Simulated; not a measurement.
# Au2S: what a guessed cell relaxes into

The task: take a trial cell of Au2S to zero force and stress.

Method: DFT PBE, scalar-relativistic, plane waves, PAW.

## Step 1: The starting structure

Symmetry: P6/mmm, No. 191, hexagonal system. The conventional cell has a = 4.117 Å, b = 4.117 Å, c = 4.403 Å, α = 90.00°, β = 90.00°, γ = 120.00°. S (site symmetry 6/mmm) has 6 Au at 2.38 Å as nearest neighbours. Au (site symmetry -6m2) has 3 S at 2.38 Å and 3 Au at 2.38 Å as nearest neighbours.

Coordinates:

```
S Au
1.0
     4.11662    0.00000    0.00000
    -2.05831    3.56509    0.00000
     0.00000    0.00000    4.40302
S Au
1 2
Direct
  0.00000 0.00000 0.50000
  0.33333 0.66667 0.50000
  0.66667 0.33333 0.50000
```

A structure generator made this guess: random cell by space group and Wyckoff sites (P6/mmm, No. 191). Lengths come from tabulated atomic sizes and are only a guess.

## Step 2: Probe: one point on a coarse mesh

input.yaml

```yaml
crystal:
  lattice:
    - [4.11661672, 0.0, 0.0]
    - [-2.05830836, 3.56509466, 0.0]
    - [0.0, 0.0, 4.40301631]
  atoms:
    - { symbol: S, position: [0.0, 0.0, 0.5] }
    - { symbol: Au, position: [0.33333333, 0.66666667, 0.5] }
    - { symbol: Au, position: [0.66666667, 0.33333333, 0.5] }
basis:
  ecutwfc: 420
kpoints:
  mp_grid: { grid: [6, 6, 4] }
hamiltonian:
  xc: pbe
scf:
  occupations: { method: gaussian, width: 0.1 }
  lower_state_search: "off"
output:
  forces: true
  stress: true
  eigenvalues: true
```

Launch:

```bash
$ dft run input.yaml --threads 1 --pin off --max-ram 2048MiB --backend cpu --events-out ev --progress --plain --runs-dir out
```

Output (excerpt; [...] marks lines left out):

```text
Warning: RAYON_NUM_THREADS=1 ignored (pool sized by the plan → 1); use --threads N
[...]
Pseudopotentials: kind: paw
Pseudopotential: S, paw, valence charge 6, recommended cutoff 420 eV (normal), S.paw
Pseudopotential: Au, paw, valence charge 19, recommended cutoff 420 eV (normal), Au.paw
Functional definition: PBE
[...]
Crystal: 3 atoms, lattice volume = 64.619 Å³
Basis set: ecut = 420 eV, 1251 PW (Γ), exchange–correlation on 60×60×60 points (8 copies of the dense FFT grid, shifted against one another)
Bands: 27, of which v1, the nominal top of the filled ones, is band 22 counted from 1 (21 counted from 0)
Symmetry: 24 space group operations
Space group: P6/mmm (ITA 191), of the structure as read, at distance tolerance 4.0e-5 Å
[...]
SCF iter   7: F=-27196.595208 eV  HF=-27196.595208 eV  |F-HF|=8.95e-10  |Δ(HF+E_count)|=   2.84e-8  Δρ=1.95e-6  dr2=1.66e-9  ethr=2.27e-10  ⟨swp⟩=8.3  Hψ=2331  notcnv=0
[...]
SCF converged after 7 iterations
Free energy (F): -27196.595208 eV
[...]
E sigma→0 (E₀):  -27196.592099 eV
Entropy (-TS):   -0.006218 eV (-2.073 meV/atom)
Fermi energy:    12.899755 eV
[...]
--- Forces (eV/Å), atoms counted from 1 ---
  atom   1  S     -0.00000000    -0.00000000     0.00000000
  atom   2  Au     0.00000000    -0.00000000     0.00000000
  atom   3  Au     0.00000000     0.00000000     0.00000000
[...]
--- Stress (GPa, compression-positive) ---
       70.715594       0.000000       0.000000
        0.000000      70.715594       0.000000
        0.000000       0.000000       0.386938
  P = ⅓ Tr σ = 47.2727 GPa (472.727 kbar)
--- Band table (eV; the first three rows and the last of 21) ---
[... band rows left out ...]
[...]
```

It took 1.6 s on 1 thread of Arm Neoverse V2, shared host; peak memory 0.32 GiB.

The probe gives pressure 47.3 GPa, largest force 0.00 eV/Å, gap on this mesh none (metal). A guess like this is first relaxed loosely on the coarse mesh.

## Step 3: Spin check on a coarse mesh

input.yaml: that of step 2 with these lines changed.

```diff
@@ -7,4 +7,4 @@
     - { symbol: S, position: [0.0, 0.0, 0.5] }
-    - { symbol: Au, position: [0.33333333, 0.66666667, 0.5] }
-    - { symbol: Au, position: [0.66666667, 0.33333333, 0.5] }
+    - { symbol: Au, position: [0.33333333, 0.66666667, 0.5], spin: 1.0 }
+    - { symbol: Au, position: [0.66666667, 0.33333333, 0.5], spin: 1.0 }
 basis:
@@ -22 +22,4 @@
   eigenvalues: true
+  populations: true
+magnetization:
+  spin_polarized: true
```

Launch:

```bash
$ dft run input.yaml --threads 1 --pin off --max-ram 2048MiB --backend cpu --events-out ev --progress --plain --runs-dir out
```

Output (excerpt; [...] marks lines left out):

```text
[...]
SCF converged after 15 iterations
Magnetization: 0.0000 μB (22.0000 up, 22.0000 down)
Absolute magnetization: 0.0000 μB (∫|ρ↑−ρ↓|, with the PAW one-centre terms)
Spin contamination: 0.0000 ħ² per cell (⟨S²⟩ above its minimum at these occupations)
[...]
       70.715702       0.000000       0.000000
        0.000000      70.715702       0.000000
        0.000000       0.000000       0.386900
  P = ⅓ Tr σ = 47.2728 GPa (472.728 kbar)
--- Band table (eV; the first three rows and the last of 42) ---
[... band rows left out ...]
[...]
--- Löwdin populations: 3 sites ---
  site symbol       q [e]    m [muB]
     0      S      6.5516     0.0000
     1     Au     18.5315     0.0000
     2     Au     18.5315     0.0000
  spilling = 0.008762 (of n_electrons = 44.000000)
```

It took 6.1 s on 1 thread of Arm Neoverse V2, shared host; peak memory 0.34 GiB.

By site:

| atom | Löwdin electrons |
| --- | --- |
| S1 | 6.55 |
| Au2 | 18.53 |
| Au3 | 18.53 |

The Löwdin counts miss 0.39 of the 44 electrons, which the atomic orbitals do not span, so they are no charges.

The same cell is solved with trial moments on Au. The largest site moment that stays is 0.00 μB and the cell's total 0.00 μB. The workflow keeps spin only above 0.25 μB on a site, so the next run goes without spin.

## Step 4: Coarse relaxation

input.yaml

```yaml
crystal:
  lattice:
    - [4.11661672, 0.0, 0.0]
    - [-2.05830836, 3.56509466, 0.0]
    - [0.0, 0.0, 4.40301631]
  atoms:
    - { symbol: S, position: [0.0, 0.0, 0.5] }
    - { symbol: Au, position: [0.33333333, 0.66666667, 0.5] }
    - { symbol: Au, position: [0.66666667, 0.33333333, 0.5] }
basis:
  ecutwfc: 420
kpoints:
  mp_grid: { grid: [6, 6, 4] }
hamiltonian:
  xc: pbe
scf:
  occupations: { method: gaussian, width: 0.1 }
  lower_state_search: "off"
output:
  forces: true
  stress: true
  eigenvalues: true
relax:
  adjacent_minimum: "off"
  f_tol: 0.04
  max_steps: 70
  cell: { stress_tol: 0.4 }
```

Launch:

```bash
$ dft run input.yaml --threads 1 --pin off --max-ram 2048MiB --backend cpu --events-out ev --progress --plain --runs-dir out
```

Output:

```text
Warning: RAYON_NUM_THREADS=1 ignored (pool sized by the plan → 1); use --threads N
Engine: dft, aarch64-unknown-linux-gnu
Pseudopotentials: kind: paw
Pseudopotential: S, paw, valence charge 6, recommended cutoff 420 eV (normal), S.paw
Pseudopotential: Au, paw, valence charge 19, recommended cutoff 420 eV (normal), Au.paw
Functional definition: PBE
  parameter kappa = 0.804
  parameter beta = 0.06672455060314922
  exchange = pbe_x(kappa = kappa, mu = beta*pi^2/3)
  correlation = pbe_c(beta = beta)
Crystal: 3 atoms, lattice volume = 64.619 Å³
Basis set: ecut = 420 eV, 1251 PW (Γ), exchange–correlation on 60×60×60 points (8 copies of the dense FFT grid, shifted against one another)
Bands: 27, of which v1, the nominal top of the filled ones, is band 22 counted from 1 (21 counted from 0)
Symmetry: 24 space group operations
Space group: P6/mmm (ITA 191), of the structure as read, at distance tolerance 4.0e-5 Å
k-points: 21 of 144
Non-local potential: S, projectors of the file, l = 0: 2, l = 1: 2, l = 2: 2
Non-local potential: Au, projectors of the file, l = 0: 3, l = 1: 2, l = 2: 2, l = 3: 1
PAW form: soft (Blöchl's): semilocal exchange-correlation on the pseudo side does not see the compensation charge
PAW one-centre angular grid: S, 110 points (default); XC on 64 Gauss nodes
PAW one-centre angular grid: Au, 590 points (default); XC on 64 Gauss nodes
Initial density: superposition of atomic densities (neutral atoms: chi_scale 0, normalization atom), corrected by the library's trained network
Initial wavefunctions: pseudopotential atomic-orbital guess
Functional: x = pbe(κ = 0.804, μ = 0.2195149727645171), c = pbe(β = 0.06672455060314922)
SCF iter   1: F=—  HF=-27196.595427 eV  |F-HF|=—  |Δ(HF+E_count)|=         —  Δρ=7.09e-3  dr2=1.90e-2  ethr=1.77e-3  ⟨swp⟩=6.3  Hψ=2637  notcnv=0
preconditioner: auto → LDOS  [insulator: Δε(μ)=0.285 eV  Ē_g=10.806 eV  σ=0.100 eV  W_gap=0.74  n_scr=20 (ndim 8)  ℏωp=24.4 eV  f_vac=0.249  D(μ)=1.24/eV (n_scr^D=8)  ε∞_Penn≈6.1  β→1.0]
SCF iter   2: F=—  HF=-27196.595784 eV  |F-HF|=—  |Δ(HF+E_count)|=   3.57e-4  Δρ=1.52e-3  dr2=2.32e-3  ethr=4.31e-5  ⟨swp⟩=2.0  Hψ=1099  notcnv=0  defer=7
SCF iter   3: F=—  HF=-27196.595281 eV  |F-HF|=—  |Δ(HF+E_count)|=   5.02e-4  Δρ=8.20e-4  dr2=2.95e-4  ethr=5.27e-6  ⟨swp⟩=2.3  Hψ=914  notcnv=0  defer=8
SCF iter   4: F=—  HF=-27196.595194 eV  |F-HF|=—  |Δ(HF+E_count)|=   8.78e-5  Δρ=3.02e-4  dr2=3.31e-5  ethr=6.72e-7  ⟨swp⟩=2.3  Hψ=924  notcnv=0  defer=8
SCF iter   5: F=—  HF=-27196.595209 eV  |F-HF|=—  |Δ(HF+E_count)|=   1.52e-5  Δρ=9.96e-5  dr2=3.83e-6  ethr=7.53e-8  ⟨swp⟩=2.4  Hψ=823  notcnv=0  defer=8
SCF iter   6: F=—  HF=-27196.595208 eV  |F-HF|=—  |Δ(HF+E_count)|=   9.44e-7  Δρ=1.86e-5  dr2=1.30e-7  ethr=8.70e-9  ⟨swp⟩=2.0  Hψ=831  notcnv=0  defer=8
SCF iter   7: F=-27196.595208 eV  HF=-27196.595208 eV  |F-HF|=8.91e-10  |Δ(HF+E_count)|=   2.85e-8  Δρ=1.96e-6  dr2=1.67e-9  ethr=2.27e-10  ⟨swp⟩=8.3  Hψ=2332  notcnv=0
SCF 1 converged in 7 iterations: F = -27196.595208 eV  dr2 = 1.67e-9
relax step   1: F+E_penalty+E_count = -27196.59520795 eV  Δ(F+E_penalty+E_count) = +0.000e0 eV  max|allowed force component| = 4.441e-16 eV/Å  Δτ_max = 0.0000 Å  P = +47.273 GPa  Ω = 64.619 Å³  (7 SCF iters, dr2 threshold 1.00e-7 eV, accepted)
Crystal: 3 atoms, lattice volume = 71.107 Å³
Basis set: ecut = 420 eV, 1425 PW (Γ), exchange–correlation on 60×60×60 points (8 copies of the dense FFT grid, shifted against one another)
Initial density: handed on by an earlier stage of this run
Initial wavefunctions: those handed on with the density
iter 1 solved again at ethr=2.36e-4 eV; its pass at ethr=3.10e-3 eV (dr2=1.04e-1 eV) is discarded
SCF iter   1: F=—  HF=-27198.573305 eV  |F-HF|=—  |Δ(HF+E_count)|=         —  Δρ=9.72e-3  dr2=1.06e-1  ethr=2.36e-4  ⟨swp⟩=1.0  Hψ=3198  notcnv=0
preconditioner: auto → LDOS  [insulator: Δε(μ)=0.112 eV  Ē_g=9.917 eV  σ=0.100 eV  W_gap=0.55  n_scr=20 (ndim 8)  ℏωp=23.3 eV  f_vac=0.252  D(μ)=1.62/eV (n_scr^D=8)  ε∞_Penn≈6.5  β→1.0]
SCF iter   2: F=—  HF=-27198.543733 eV  |F-HF|=—  |Δ(HF+E_count)|=   2.96e-2  Δρ=2.86e-3  dr2=8.31e-3  ethr=2.36e-4  ⟨swp⟩=2.1  Hψ=879  notcnv=0
SCF iter   3: F=—  HF=-27198.542002 eV  |F-HF|=—  |Δ(HF+E_count)|=   1.73e-3  Δρ=1.35e-3  dr2=1.53e-3  ethr=1.89e-5  ⟨swp⟩=2.0  Hψ=883  notcnv=0
SCF iter   4: F=—  HF=-27198.541633 eV  |F-HF|=—  |Δ(HF+E_count)|=   3.70e-4  Δρ=5.58e-4  dr2=1.76e-4  ethr=3.48e-6  ⟨swp⟩=2.6  Hψ=1049  notcnv=0
SCF iter   5: F=—  HF=-27198.541595 eV  |F-HF|=—  |Δ(HF+E_count)|=   3.74e-5  Δρ=5.61e-5  dr2=1.77e-6  ethr=4.00e-7  ⟨swp⟩=2.8  Hψ=1053  notcnv=0
SCF iter   6: F=-27198.541596 eV  HF=-27198.541596 eV  |F-HF|=2.39e-8  |Δ(HF+E_count)|=   5.79e-7  Δρ=9.89e-6  dr2=5.09e-8  ethr=6.82e-10  ⟨swp⟩=7.7  Hψ=2637  notcnv=0
SCF 2 converged in 6 iterations: F = -27198.541596 eV  dr2 = 5.09e-8
relax step   2: F+E_penalty+E_count = -27198.54159589 eV  Δ(F+E_penalty+E_count) = -1.946e0 eV  max|allowed force component| = 1.542e-16 eV/Å  Δτ_max = 0.0000 Å  P = +20.124 GPa  Ω = 71.107 Å³  energy of the carried Pulay correction = -2.254e-3 eV  (6 SCF iters, dr2 threshold 3.00e-7 eV, accepted)
Crystal: 3 atoms, lattice volume = 76.404 Å³
Basis set: ecut = 420 eV, 1497 PW (Γ), exchange–correlation on 60×60×60 points (8 copies of the dense FFT grid, shifted against one another)
iter 1 solved again at ethr=1.17e-4 eV; its pass at ethr=3.10e-3 eV (dr2=5.13e-2 eV) is discarded
SCF iter   1: F=—  HF=-27199.218964 eV  |F-HF|=—  |Δ(HF+E_count)|=         —  Δρ=6.48e-3  dr2=5.22e-2  ethr=1.17e-4  ⟨swp⟩=1.1  Hψ=3150  notcnv=0
preconditioner: auto → LDOS  [metal: Δε(μ)=0.080 eV  Ē_g=9.219 eV  σ=0.100 eV  W_gap=0.43  n_scr=20 (ndim 8)  ℏωp=22.5 eV  f_vac=0.249  D(μ)=2.69/eV (n_scr^D=20)  β→1.0]
SCF iter   2: F=—  HF=-27199.207799 eV  |F-HF|=—  |Δ(HF+E_count)|=   1.12e-2  Δρ=2.88e-3  dr2=1.17e-2  ethr=1.17e-4  ⟨swp⟩=1.3  Hψ=574  notcnv=0
SCF iter   3: F=—  HF=-27199.205278 eV  |F-HF|=—  |Δ(HF+E_count)|=   2.52e-3  Δρ=1.57e-3  dr2=2.62e-3  ethr=2.66e-5  ⟨swp⟩=2.4  Hψ=832  notcnv=0
SCF iter   4: F=—  HF=-27199.204698 eV  |F-HF|=—  |Δ(HF+E_count)|=   5.80e-4  Δρ=5.93e-4  dr2=2.20e-4  ethr=5.95e-6  ⟨swp⟩=2.2  Hψ=867  notcnv=0
SCF iter   5: F=—  HF=-27199.204677 eV  |F-HF|=—  |Δ(HF+E_count)|=   2.17e-5  Δρ=1.03e-4  dr2=7.34e-6  ethr=5.01e-7  ⟨swp⟩=2.3  Hψ=998  notcnv=0
SCF iter   6: F=-27199.204678 eV  HF=-27199.204678 eV  |F-HF|=1.03e-7  |Δ(HF+E_count)|=   1.85e-6  Δρ=1.92e-5  dr2=1.78e-7  ethr=6.82e-10  ⟨swp⟩=4.8  Hψ=2804  notcnv=0
SCF 3 converged in 6 iterations: F = -27199.204678 eV  dr2 = 1.78e-7
relax step   3: F+E_penalty+E_count = -27199.20467847 eV  Δ(F+E_penalty+E_count) = -6.631e-1 eV  max|allowed force component| = 1.850e-17 eV/Å  Δτ_max = 0.0000 Å  P = +7.028 GPa  Ω = 76.404 Å³  energy of the carried Pulay correction = -3.976e-3 eV  (6 SCF iters, dr2 threshold 3.00e-7 eV, accepted)
[... 12 lines left out ...]
relax step   4: F+E_penalty+E_count = -27199.31821301 eV  Δ(F+E_penalty+E_count) = -1.135e-1 eV  max|allowed force component| = 3.624e-17 eV/Å  Δτ_max = 0.0000 Å  P = -2.669 GPa  Ω = 82.465 Å³  energy of the carried Pulay correction = -5.868e-3 eV  (7 SCF iters, dr2 threshold 3.00e-7 eV, accepted)
[... 11 lines left out ...]
relax step   5: F+E_penalty+E_count = -27199.34592640 eV  Δ(F+E_penalty+E_count) = -2.771e-2 eV  max|allowed force component| = 1.295e-16 eV/Å  Δτ_max = 0.0000 Å  P = -0.494 GPa  Ω = 80.173 Å³  energy of the carried Pulay correction = -5.236e-3 eV  (6 SCF iters, dr2 threshold 3.00e-7 eV, accepted)
[... 11 lines left out ...]
relax step   6: F+E_penalty+E_count = -27199.34772987 eV  Δ(F+E_penalty+E_count) = -1.803e-3 eV  max|allowed force component| = 1.789e-16 eV/Å  Δτ_max = 0.0000 Å  P = -0.006 GPa  Ω = 79.119 Å³  energy of the carried Pulay correction = -4.987e-3 eV  (6 SCF iters, dr2 threshold 3.00e-7 eV, accepted)
[... 12 lines left out ...]
relax step   7: F+E_penalty+E_count = -27199.34929569 eV  Δ(F+E_penalty+E_count) = -1.566e-3 eV  max|allowed force component| = 7.401e-17 eV/Å  Δτ_max = 0.0000 Å  P = +0.190 GPa  Ω = 77.833 Å³  energy of the carried Pulay correction = -4.707e-3 eV  (7 SCF iters, accepted)
[... 12 lines left out ...]
relax step   8: F+E_penalty+E_count = -27199.35341839 eV  Δ(F+E_penalty+E_count) = -4.123e-3 eV  max|allowed force component| = 6.939e-17 eV/Å  Δτ_max = 0.0000 Å  P = +0.431 GPa  Ω = 73.797 Å³  energy of the carried Pulay correction = -3.815e-3 eV  (7 SCF iters, accepted)
[... 9 lines left out ...]
relax step   9: F+E_penalty+E_count = -27199.35420452 eV  Δ(F+E_penalty+E_count) = -7.861e-4 eV  max|allowed force component| = 5.551e-17 eV/Å  Δτ_max = 0.0000 Å  P = -0.005 GPa  Ω = 73.593 Å³  energy of the carried Pulay correction = -3.797e-3 eV  (5 SCF iters, dr2 threshold 3.00e-7 eV, accepted)
Basis set: ecut = 420 eV, 1459 PW (Γ), exchange–correlation on 64×64×54 points (8 copies of the dense FFT grid, shifted against one another)
Initial wavefunctions: pseudopotential atomic-orbital guess (no wavefunctions were taken with the density)
iter 1 solved again at ethr=5.18e-7 eV; its pass at ethr=3.10e-3 eV (dr2=2.28e-4 eV) is discarded
SCF iter   1: F=—  HF=-27199.337845 eV  |F-HF|=—  |Δ(HF+E_count)|=         —  Δρ=2.72e-3  dr2=1.59e-4  ethr=5.18e-7  ⟨swp⟩=3.0  Hψ=3709  notcnv=0
preconditioner: auto → LDOS  [metal: Δε(μ)=0.037 eV  Ē_g=8.776 eV  σ=0.100 eV  W_gap=0.20  n_scr=20 (ndim 8)  ℏωp=22.9 eV  f_vac=0.161  D(μ)=2.75/eV (n_scr^D=20)  β→1.0]
SCF iter   2: F=—  HF=-27199.361795 eV  |F-HF|=—  |Δ(HF+E_count)|=   2.40e-2  Δρ=1.87e-4  dr2=2.94e-5  ethr=3.61e-7  ⟨swp⟩=2.0  Hψ=861  notcnv=0
SCF iter   3: F=—  HF=-27199.361734 eV  |F-HF|=—  |Δ(HF+E_count)|=   6.13e-5  Δρ=1.08e-4  dr2=6.95e-6  ethr=6.69e-8  ⟨swp⟩=2.4  Hψ=955  notcnv=0
SCF iter   4: F=—  HF=-27199.361727 eV  |F-HF|=—  |Δ(HF+E_count)|=   6.75e-6  Δρ=2.06e-5  dr2=4.70e-7  ethr=1.58e-8  ⟨swp⟩=2.6  Hψ=1038  notcnv=0
SCF iter   5: F=—  HF=-27199.361739 eV  |F-HF|=—  |Δ(HF+E_count)|=   1.16e-5  Δρ=8.88e-6  dr2=9.12e-8  ethr=1.07e-9  ⟨swp⟩=2.1  Hψ=644  notcnv=0
SCF iter   6: F=—  HF=-27199.361739 eV  |F-HF|=—  |Δ(HF+E_count)|=   1.77e-8  Δρ=2.07e-6  dr2=6.26e-9  ethr=2.07e-10  ⟨swp⟩=2.5  Hψ=757  notcnv=0
SCF iter   7: F=-27199.361739 eV  HF=-27199.361739 eV  |F-HF|=1.09e-10  |Δ(HF+E_count)|=   1.19e-9  Δρ=3.68e-7  dr2=1.66e-10  ethr=4.36e-12  ⟨swp⟩=4.4  Hψ=1899  notcnv=0
SCF 10 converged in 7 iterations: F = -27199.361739 eV  dr2 = 1.66e-10
relax step  10: F+E_penalty+E_count = -27199.36173882 eV  Δ(F+E_penalty+E_count) = -7.534e-3 eV  max|allowed force component| = 5.551e-17 eV/Å  Δτ_max = 0.0000 Å  P = +0.188 GPa  Ω = 73.593 Å³  stress off target by 2.97e-1 GPa  SCF on the basis re-selected at this cell (its energy is not comparable with the rows above)  (7 SCF iters)
basis re-selected at this cell: Δ(F+E_penalty+E_count) = -7.534e-3 eV, ΔP = +0.193 GPa vs the last step (what re-selecting the basis moved, of the pressure what is left beyond the Pulay correction that the steps carried, after the strain that the cell walked since its last selection, with what the two solves' SCF thresholds leave and, on support functions, any second-order correction that the steps lacked; it is no measure of the basis error at this ecutwfc). The dense FFT grid was sized anew with the basis: this SCF ran on 32×32×27 points, the steps before it on 30×30×30, so part of this shift can come from that change (see relax.cell in the input reference). This SCF's stress stands 2.97e-1 GPa from its target on what of the cell is left free (relax.cell.stress_tol is 4.00e-1 GPa) and its largest allowed force component is 5.55e-17 eV/Å (relax.f_tol is 4.00e-2 eV/Å): within both
SCF converged after 7 iterations
Free energy (F): -27199.361739 eV
Harris-Foulkes:  -27199.361739 eV  (|F-HF|=1.09e-10)
Internal energy: -27199.348039 eV  (E = F + TS)
E sigma→0 (E₀):  -27199.354889 eV
Entropy (-TS):   -0.013700 eV (-4.567 meV/atom)
Fermi energy:    9.537789 eV
--- Per-component energies (eV) ---
  E_band       = -797.311792
  E_kinetic    = 1314.114097
  E_local      = -6019.559501  (includes V_loc(G=0)·N_el)
  E_nonlocal   = 177.772155
  E_hartree    = 2547.086756
  E_xc         = -550.551513
  E_vxc        = -634.270569  (∫ρ·V_xc dr)
  E_paw        = -20014.367408  (= ΣΔE_a)
  E_vpaw       = -729.543407  (= ΣTr[D̂ρ^β])
  E_aug_tail   = 0.002807  (compensation charges beyond the density's cutoff)
  E_ewald      = -4653.845431
  E_smearing   = -0.013700  (= −TS)
  E_closure    = 0.000000  (closes the sum)
  Σ components = -27199.361739   (vs F -27199.361739, Δ=0.00e0)
--- Forces (eV/Å), atoms counted from 1 ---
  atom   1  S     -0.00000000     0.00000000     0.00000000
  atom   2  Au    -0.00000000     0.00000000     0.00000000
  atom   3  Au    -0.00000000    -0.00000000     0.00000000
  max |Σ_I F_I| component: 5.55e-17 eV/Å
--- Stress (GPa, compression-positive) ---
        0.296909      -0.000000       0.000000
       -0.000000       0.296909       0.000000
        0.000000       0.000000      -0.029256
  P = ⅓ Tr σ = 0.1882 GPa (1.882 kbar)
--- Band table (eV; the first three rows and the last of 21) ---
  k-point 0: bands = ["-95.5176", "-95.4971", "-47.2038", "-47.2038", "-47.0082", "-47.0082", "-46.7181", "-46.6790", "-3.7759", "3.4321", "3.4321", "5.1584", "5.1584", "5.3390", "5.5889", "5.5889", "6.3314", "6.8177", "6.9285", "6.9285", "8.1542", "10.5765", "10.5765", "13.5488", "13.5488", "14.8074", "16.7045"]
  k-point 1: bands = ["-95.5176", "-95.4971", "-47.2037", "-47.2037", "-47.0081", "-47.0081", "-46.7188", "-46.6795", "-3.7055", "3.4677", "3.4677", "5.1685", "5.1685", "5.4319", "5.4948", "5.4948", "6.5628", "6.8694", "6.8694", "7.0479", "7.7433", "10.6127", "10.6127", "13.8886", "13.8886", "14.3181", "15.1699"]
  k-point 2: bands = ["-95.5176", "-95.4971", "-47.2037", "-47.2037", "-47.0081", "-47.0081", "-46.7194", "-46.6800", "-3.6329", "3.5043", "3.5043", "5.1846", "5.1846", "5.3984", "5.3984", "5.5261", "6.5038", "6.8099", "6.8099", "7.2944", "7.8813", "10.6500", "10.6500", "12.6607", "14.2553", "14.2553", "15.9879"]
  k-point 20: bands = ["-95.5074", "-95.5074", "-47.2241", "-47.1064", "-47.1064", "-46.9875", "-46.6997", "-46.6997", "-3.1312", "3.5928", "3.5928", "4.4202", "4.5116", "5.0822", "5.0822", "5.8688", "5.8688", "7.2533", "7.2811", "7.2811", "7.8345", "8.3650", "12.9874", "12.9874", "14.0860", "14.0860", "15.3588"]
--- Relaxed structure (9 steps of the walk, 9 accepted, 1 SCFs on fresh bases) ---
  F+E_penalty+E_count = -27199.36173882 eV   max|allowed force component| = 5.551e-17 eV/Å   (the final SCF, on the basis selected at the relaxed cell)
  cell:  # Å, volume = 73.5933 Å³
    - [4.6158873426487705, 0.0, 0.0]
    - [-2.3079436713243853, 3.9974756997408813, 0.0]
    - [0.0, 0.0, 3.9883881990500694]
  atoms:
    - { symbol: S, position: [4.848858262871149e-35, -2.0633343938769518e-35, 0.4999999999999999] }
    - { symbol: Au, position: [0.3333333333333333, 0.6666666666666666, 0.4999999999999999] }
    - { symbol: Au, position: [0.6666666666666666, 0.3333333333333333, 0.4999999999999999] }
```

It took 18 s on 1 thread of Arm Neoverse V2, shared host; peak memory 0.34 GiB.

The steps of the relaxation:

| step | E - E(step 1) (eV/cell) | largest force component (eV/Å) | pressure (GPa) | volume (Å³) |
| --- | --- | --- | --- | --- |
| 1 | 0.0000 | 0.0000 | 47.27 | 64.62 |
| 2 | -1.9464 | 0.0000 | 20.12 | 71.11 |
| 3 | -2.6095 | 0.0000 | 7.03 | 76.40 |
| 4 | -2.7230 | 0.0000 | -2.67 | 82.46 |
| 5 | -2.7507 | 0.0000 | -0.49 | 80.17 |
| 6 | -2.7525 | 0.0000 | -0.01 | 79.12 |
| 7 | -2.7541 | 0.0000 | 0.19 | 77.83 |
| 8 | -2.7582 | 0.0000 | 0.43 | 73.80 |
| 9 | -2.7590 | 0.0000 | 0.00 | 73.59 |
| 10 | -2.7665 | 0.0000 | 0.19 | 73.59 |

Step 1 is the start. Step 10 repeats the geometry before it on a plane-wave basis chosen anew for that cell, so its energy need not be comparable with the rows above.

|  | before | after | change |
| --- | --- | --- | --- |
| a (Å) | 4.117 | 4.616 | +12.1 % |
| b (Å) | 4.117 | 4.616 | +12.1 % |
| c (Å) | 4.403 | 3.988 | -9.4 % |
| volume (Å³/atom) | 21.54 | 24.53 | +13.9 % |
| shortest distance (Å) | 2.377 | 2.665 | +12.1 % |
| space group (0.01 Å) | P6/mmm | P6/mmm | same |

The end holds layers, chains or molecules that no bond joins, and this functional has no dispersion term, so the space between them comes out too large.

Forces and stress were held to the start's 24 operations: a distortion of lower symmetry was not tested.

(Part 1 of 4 ends here.)
